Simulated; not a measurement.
**PH3 (SMILES P): B3LYP/aug-cc-pVTZ**

Aim: the electronic atomisation energy of PH3 at B3LYP/aug-cc-pVTZ, from 3 runs. 

Program for the calculation: unnamed code.

34 further runs of the same task are left out: 34 set aside as unsound or not needed.

### 1 The system as given

PH3 has 4 atoms, charge 0, and is taken as a singlet. SMILES: `P`. The shape is that of a PBE0-D4/def2-TZVP optimisation.

Bond lengths: P1–H2 1.420 Å, P1–H3 1.420 Å, P1–H4 1.420 Å. Angles: H2–P1–H3 93.1°, H2–P1–H4 93.1°, H3–P1–H4 93.1°.

### 2 The energy at B3LYP/aug-cc-pVTZ

The input, run.yaml:

```yaml
crystal:
  periodic: [false, false, false]
  atoms:
    - {symbol: P, position_ang: [0.346000, -0.326500, -0.332800]}
    - {symbol: H, position_ang: [0.630900, -0.034000, 1.027000]}
    - {symbol: H, position_ang: [-1.005500, -0.663000, -0.057200]}
    - {symbol: H, position_ang: [0.028700, 1.023500, -0.636900]}
basis:
  gaussian:
    orbitals: aug-cc-pVTZ
total_charge: 0
magnetization:
  spin_polarized: false
  initial_magnetization: 0
hamiltonian:
  xc: {name: B3LYP}
accuracy: high
output: {orbitals: {seedname: orbitals}}
```

Launch:

```console
$ dft run run.yaml --threads 1 --pin off --max-ram 3480MiB --events-out events.jsonl --progress --plain --runs-dir runs
```

The log of the run:

```text
Warning: RAYON_NUM_THREADS=1 ignored (pool sized by the plan → 1); use --threads N
Functional definition: B3LYP
  name "B3LYP"
  parameter a0 = 0.2
  parameter ax = 0.72
  parameter ac = 0.81
  exchange = (1 - a0 - ax)*slater_x + ax*b88_x + a0*exact_x
  correlation = (1 - ac)*vwn_rpa_c + ac*lyp_c
1842 factors; integrals over basis functions are off by at most 3.1e-9 eV
mean field evaluation 1: about -9337.7556 eV, gradient 1.4e1 eV
mean field evaluation 2: about -9338.1046 eV, gradient 1.1e1 eV
mean field evaluation 4: about -9338.4184 eV, gradient 3.5e-1 eV
mean field evaluation 8: about -9338.4181 eV, gradient 4.6e-3 eV
mean field -9338.41810964 eV, -343.1805357221 hartree, gradient 8.8e-8 eV, S^2 0.000000; 0 other end points of the search recorded, 0 dependent functions left out
reference -9338.41814714 eV, -343.1805371001 hartree; 9, 9 occupied and 110, 110 virtual orbitals, 1842 factors
Total energy: -9338.41814714 eV, -343.1805371001 hartree
```

Run time: 4.2 s. Hardware: 1 thread of Intel Xeon Platinum 8488C (Sapphire Rapids), shared host; peak memory 0.3 GiB.

### 3 The H atom

The input, run.yaml:

```yaml
crystal:
  periodic: [false, false, false]
  atoms:
    - {symbol: H, position_ang: [0.000000, 0.000000, 0.000000]}
basis:
  gaussian:
    orbitals: aug-cc-pVTZ
magnetization:
  spin_polarized: true
  initial_magnetization: 1
hamiltonian:
  xc: {name: B3LYP}
accuracy: high
```

Run the same way, it converges to -0.50226 Eh (log not shown).

### 4 The P atom, same level

The input, run.yaml:

```yaml
crystal:
  periodic: [false, false, false]
  atoms:
    - symbol: P
      position_ang: [0.000000, 0.000000, 0.000000]
basis:
  gaussian:
    orbitals: aug-cc-pVTZ
magnetization:
  spin_polarized: true
  initial_magnetization: 3
accuracy: high
hamiltonian:
  xc: {name: B3LYP}
```

Run the same way, it converges to -341.28627 Eh (log not shown).

### 5 What came out

Level: B3LYP/aug-cc-pVTZ.

| quantity | value |
| --- | --- |
| molecule: total energy | -343.18054 Eh |
| molecule: HOMO energy | -7.69 eV |
| molecule: LUMO energy | -0.44 eV |
| molecule: HOMO–LUMO gap | 7.25 eV |
| H atom: total energy | -0.50226 Eh |
| H atom: ⟨S²⟩ | 0.750 |
| P atom: total energy | -341.28627 Eh |
| P atom: ⟨S²⟩ | 3.751 |
| electronic atomisation energy | 10.544 eV |

Taking the molecule apart into free atoms costs 10.54 eV (1017 kJ/mol), before zero-point energy and without spin-orbit coupling.
